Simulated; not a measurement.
**LuI3 (ReO3 type): from the first guess to the electronic structure**

Aim: bring LuI3 (ReO3 type) to zero pressure, then compute its bands, density of states and charges. The start comes from a prototype table, not from a measured structure.

Method: DFT PBEsol, scalar-relativistic, plane waves, PAW.

## (1) The starting structure

It takes space group Pm-3m (No. 221, cubic). The conventional cell has a = 6.122 Å, b = 6.122 Å, c = 6.122 Å, α = 90.00°, β = 90.00°, γ = 90.00°. Lu (site symmetry m-3m) has 6 I at 3.06 Å as nearest neighbours. I (site symmetry 4/mmm) is surrounded by 2 Lu at 3.06 Å.

Coordinates:

```
CELL_PARAMETERS angstrom
6.12200 0.00000 0.00000
0.00000 6.12200 0.00000
0.00000 0.00000 6.12200
ATOMIC_POSITIONS crystal
Lu 0.00000 0.00000 0.00000
I 0.50000 0.00000 0.00000
I 0.00000 0.00000 0.50000
I 0.00000 0.50000 0.00000
```

## (2) At the starting volume

Input file input.yaml:

```yaml
crystal:
  lattice:
    - [6.122, 0.0, 0.0]
    - [0.0, 6.122, 0.0]
    - [0.0, 0.0, 6.122]
  atoms:
    - { symbol: Lu, position: [0.0, 0.0, 0.0] }
    - { symbol: I, position: [0.5, 0.0, 0.0] }
    - { symbol: I, position: [0.0, 0.0, 0.5] }
    - { symbol: I, position: [0.0, 0.5, 0.0] }
basis:
  ecutwfc: 420
  ecutrho_ratio: 4
kpoints:
  mp_grid: { grid: [6, 6, 6] }
hamiltonian:
  xc: pbesol
scf:
  occupations: { method: gaussian, width: 0.05 }
output:
  forces: true
  stress: true
  eigenvalues: true
```

Standard output (excerpt; [...] marks lines left out):

```text
Warning: RAYON_NUM_THREADS=4 ignored (pool sized by the plan → 4); use --threads N
[...]
Pseudopotentials: kind: paw
Pseudopotential: Lu, paw, valence charge 25, recommended cutoff 420 eV (normal), Lu.paw
Pseudopotential: I, paw, valence charge 17, recommended cutoff 420 eV (normal), I.paw
Functional definition: PBEsol
[...]
Crystal: 4 atoms, lattice volume = 229.446 Å³
Basis set: ecut = 420 eV, 4457 PW (Γ), exchange–correlation on 90×90×90 points (8 copies of the dense FFT grid, shifted against one another)
Bands: 46, of which v1, the nominal top of the filled ones, is band 38 counted from 1 (37 counted from 0)
Symmetry: 48 space group operations
Space group: Pm-3m (ITA 221), of the structure as read, at distance tolerance 6.1e-5 Å
k-points: 20 of 216
[...]
SCF iter   1: F=—  HF=-36912.671500 eV  |F-HF|=—  |Δ(HF+E_count)|=         —  Δρ=2.77e-3  dr2=4.69e-2  ethr=1.77e-3  ⟨swp⟩=9.8  Hψ=4383  notcnv=0
[...]
SCF iter   8: F=-36912.662305 eV  HF=-36912.662305 eV  |F-HF|=1.53e-8  |Δ(HF+E_count)|=   2.00e-8  Δρ=1.30e-6  dr2=1.04e-8  ethr=1.32e-10  ⟨swp⟩=12.6  Hψ=5146  notcnv=0
[...]
SCF converged after 8 iterations
Free energy (F): -36912.662305 eV
[...]
E sigma→0 (E₀):  -36912.662305 eV
Fermi energy:    2.991630 eV
[...]
--- Forces (eV/Å), atoms counted from 1 ---
  atom   1  Lu    -0.00000000     0.00000000     0.00000000
  atom   2  I     -0.00000000    -0.00000000     0.00000000
  atom   3  I      0.00000000     0.00000000     0.00000000
  atom   4  I      0.00000000     0.00000000    -0.00000000
[...]
--- Stress (GPa, compression-positive) ---
       -2.689855       0.000000      -0.000000
       -0.000000      -2.689855      -0.000000
        0.000000      -0.000000      -2.689855
  P = ⅓ Tr σ = -2.6899 GPa (-26.899 kbar)
--- Band table (eV; the first three rows and the last of 20) ---
[...]
```

Run time: 7.9 s. Hardware: 4 threads of an Arm CPU, shared host; peak memory 0.71 GiB.

This gives: volume 57.361 Å³/atom, pressure -2.69 GPa, gap on the mesh 1.99 eV.

## (3) Next volume: 56.333 Å³/atom

input.yaml: that of step 2 with these lines changed.

```diff
@@ -2,5 +2,5 @@
   lattice:
-    - [6.122, 0.0, 0.0]
-    - [0.0, 6.122, 0.0]
-    - [0.0, 0.0, 6.122]
+    - [6.0851850691, 0.0, 0.0]
+    - [0.0, 6.0851850691, 0.0]
+    - [0.0, 0.0, 6.0851850691]
   atoms:
```

Standard output (excerpt; [...] marks lines left out):

```text
Warning: RAYON_NUM_THREADS=4 ignored (pool sized by the plan → 4); use --threads N
[...]
[... 4 set-up lines as earlier in the session ...]
[...]
Crystal: 4 atoms, lattice volume = 225.331 Å³
Basis set: ecut = 420 eV, 4385 PW (Γ), exchange–correlation on 90×90×90 points (8 copies of the dense FFT grid, shifted against one another)
Bands: 46, of which v1, the nominal top of the filled ones, is band 38 counted from 1 (37 counted from 0)
[... 2 set-up lines as earlier in the session ...]
k-points: 20 of 216
[...]
SCF iter   1: F=—  HF=-36912.736361 eV  |F-HF|=—  |Δ(HF+E_count)|=         —  Δρ=2.75e-3  dr2=4.44e-2  ethr=1.77e-3  ⟨swp⟩=9.8  Hψ=4394  notcnv=0
[...]
SCF iter   8: F=-36912.728216 eV  HF=-36912.728216 eV  |F-HF|=2.17e-8  |Δ(HF+E_count)|=   3.53e-8  Δρ=1.46e-6  dr2=1.25e-8  ethr=1.32e-10  ⟨swp⟩=12.2  Hψ=5054  notcnv=0
[...]
SCF converged after 8 iterations
Free energy (F): -36912.728216 eV
[...]
E sigma→0 (E₀):  -36912.728216 eV
Fermi energy:    3.197412 eV
[...]
--- Forces (eV/Å), atoms counted from 1 ---
  atom   1  Lu     0.00000000     0.00000000     0.00000000
  atom   2  I      0.00000000    -0.00000000     0.00000000
  atom   3  I      0.00000000     0.00000000    -0.00000000
  atom   4  I      0.00000000    -0.00000000    -0.00000000
[...]
--- Stress (GPa, compression-positive) ---
       -2.438258       0.000000       0.000000
        0.000000      -2.438258       0.000000
        0.000000       0.000000      -2.438258
  P = ⅓ Tr σ = -2.4383 GPa (-24.383 kbar)
--- Band table (eV; the first three rows and the last of 20) ---
[...]
```

Run time: 7.8 s. Hardware: 4 threads of an Arm CPU, shared host; peak memory 0.72 GiB.

This gives: volume 56.333 Å³/atom, pressure -2.44 GPa, gap on the mesh 2.07 eV.

## (4) Stepping to 50.700 Å³/atom

input.yaml: that of step 3 with these lines changed.

```diff
@@ -2,5 +2,5 @@
   lattice:
-    - [6.0851850691, 0.0, 0.0]
-    - [0.0, 6.0851850691, 0.0]
-    - [0.0, 0.0, 6.0851850691]
+    - [5.8751815876, 0.0, 0.0]
+    - [0.0, 5.8751815876, 0.0]
+    - [0.0, 0.0, 5.8751815876]
   atoms:
```

Standard output (excerpt; [...] marks lines left out):

```text
Warning: RAYON_NUM_THREADS=4 ignored (pool sized by the plan → 4); use --threads N
[...]
[... 4 set-up lines as earlier in the session ...]
[...]
Crystal: 4 atoms, lattice volume = 202.798 Å³
Basis set: ecut = 420 eV, 3911 PW (Γ), exchange–correlation on 80×80×80 points (8 copies of the dense FFT grid, shifted against one another)
Bands: 46, of which v1, the nominal top of the filled ones, is band 38 counted from 1 (37 counted from 0)
[... 1 set-up line as earlier in the session ...]
Space group: Pm-3m (ITA 221), of the structure as read, at distance tolerance 5.9e-5 Å
k-points: 20 of 216
[...]
SCF iter   1: F=—  HF=-36912.949666 eV  |F-HF|=—  |Δ(HF+E_count)|=         —  Δρ=2.52e-3  dr2=2.76e-2  ethr=1.77e-3  ⟨swp⟩=10.3  Hψ=4396  notcnv=0
[...]
SCF iter   8: F=-36912.943094 eV  HF=-36912.943094 eV  |F-HF|=1.46e-8  |Δ(HF+E_count)|=   2.79e-7  Δρ=2.18e-6  dr2=1.57e-8  ethr=1.32e-10  ⟨swp⟩=15.1  Hψ=5730  notcnv=0
[...]
SCF converged after 8 iterations
Free energy (F): -36912.943094 eV
[...]
E sigma→0 (E₀):  -36912.943094 eV
Fermi energy:    4.265494 eV
[...]
--- Forces (eV/Å), atoms counted from 1 ---
  atom   1  Lu    -0.00000000    -0.00000000    -0.00000000
  atom   2  I      0.00000000    -0.00000000     0.00000000
  atom   3  I      0.00000000     0.00000000    -0.00000000
  atom   4  I      0.00000000    -0.00000000     0.00000000
[...]
--- Stress (GPa, compression-positive) ---
       -0.408044       0.000000       0.000000
        0.000000      -0.408044       0.000000
        0.000000       0.000000      -0.408044
  P = ⅓ Tr σ = -0.4080 GPa (-4.080 kbar)
--- Band table (eV; the first three rows and the last of 20) ---
[...]
```

Wall time 7.4 s (4 threads of an Arm CPU, shared host); peak memory 0.65 GiB.

Result: volume 50.700 Å³/atom, pressure -0.41 GPa, gap on the mesh 2.18 eV.

## (5) Next volume: 49.882 Å³/atom

input.yaml: that of step 4 with these lines changed.

```diff
@@ -2,5 +2,5 @@
   lattice:
-    - [5.8751815876, 0.0, 0.0]
-    - [0.0, 5.8751815876, 0.0]
-    - [0.0, 0.0, 5.8751815876]
+    - [5.8434353077, 0.0, 0.0]
+    - [0.0, 5.8434353077, 0.0]
+    - [0.0, 0.0, 5.8434353077]
   atoms:
```

Standard output (excerpt; [...] marks lines left out):

```text
Warning: RAYON_NUM_THREADS=4 ignored (pool sized by the plan → 4); use --threads N
[...]
[... 4 set-up lines as earlier in the session ...]
[...]
Crystal: 4 atoms, lattice volume = 199.528 Å³
Basis set: ecut = 420 eV, 3887 PW (Γ), exchange–correlation on 80×80×80 points (8 copies of the dense FFT grid, shifted against one another)
Bands: 46, of which v1, the nominal top of the filled ones, is band 38 counted from 1 (37 counted from 0)
[... 1 set-up line as earlier in the session ...]
Space group: Pm-3m (ITA 221), of the structure as read, at distance tolerance 5.8e-5 Å
k-points: 20 of 216
[...]
SCF iter   1: F=—  HF=-36912.951798 eV  |F-HF|=—  |Δ(HF+E_count)|=         —  Δρ=2.47e-3  dr2=2.55e-2  ethr=1.77e-3  ⟨swp⟩=10.4  Hψ=4449  notcnv=0
[...]
SCF iter   8: F=-36912.947267 eV  HF=-36912.947267 eV  |F-HF|=1.20e-8  |Δ(HF+E_count)|=   1.50e-7  Δρ=2.14e-6  dr2=1.20e-8  ethr=1.32e-10  ⟨swp⟩=13.3  Hψ=6261  notcnv=0
[...]
SCF converged after 8 iterations
Free energy (F): -36912.947267 eV
[...]
E sigma→0 (E₀):  -36912.947267 eV
Fermi energy:    4.422615 eV
[...]
--- Forces (eV/Å), atoms counted from 1 ---
  atom   1  Lu     0.00000000     0.00000000    -0.00000000
  atom   2  I     -0.00000000    -0.00000000    -0.00000000
  atom   3  I      0.00000000     0.00000000    -0.00000000
  atom   4  I      0.00000000    -0.00000000    -0.00000000
[...]
--- Stress (GPa, compression-positive) ---
        0.005606      -0.000000       0.000000
        0.000000       0.005606       0.000000
        0.000000       0.000000       0.005606
  P = ⅓ Tr σ = 0.0056 GPa (0.056 kbar)
--- Band table (eV; the first three rows and the last of 20) ---
[...]
```

It took 7.4 s on 4 threads of an Arm CPU, shared host; peak memory 0.65 GiB.

Result: volume 49.882 Å³/atom, pressure 0.01 GPa, mesh gap 2.16 eV.

## (6) Pressure against volume so far

```csv
step,level,mesh,relaxed,volume (Å³/atom),pressure (GPa)
2,PBEsol,6×6×6,nothing,57.361,-2.69
3,PBEsol,6×6×6,nothing,56.333,-2.44
4,PBEsol,6×6×6,nothing,50.700,-0.41
5,PBEsol,6×6×6,nothing,49.882,0.01
```

The cell before and after:

| cell as typed | before | after | change |
| --- | --- | --- | --- |
| a (Å) | 6.122 | 5.843 | -4.6 % |
| b (Å) | 6.122 | 5.843 | -4.6 % |
| c (Å) | 6.122 | 5.843 | -4.6 % |
| volume (Å³/atom) | 57.361 | 49.882 | -13.0 % |
| shortest distance (Å) | 3.061 | 2.922 | -4.6 % |
| space group | Pm-3m | Pm-3m | same |

[end of part 1 of 2]
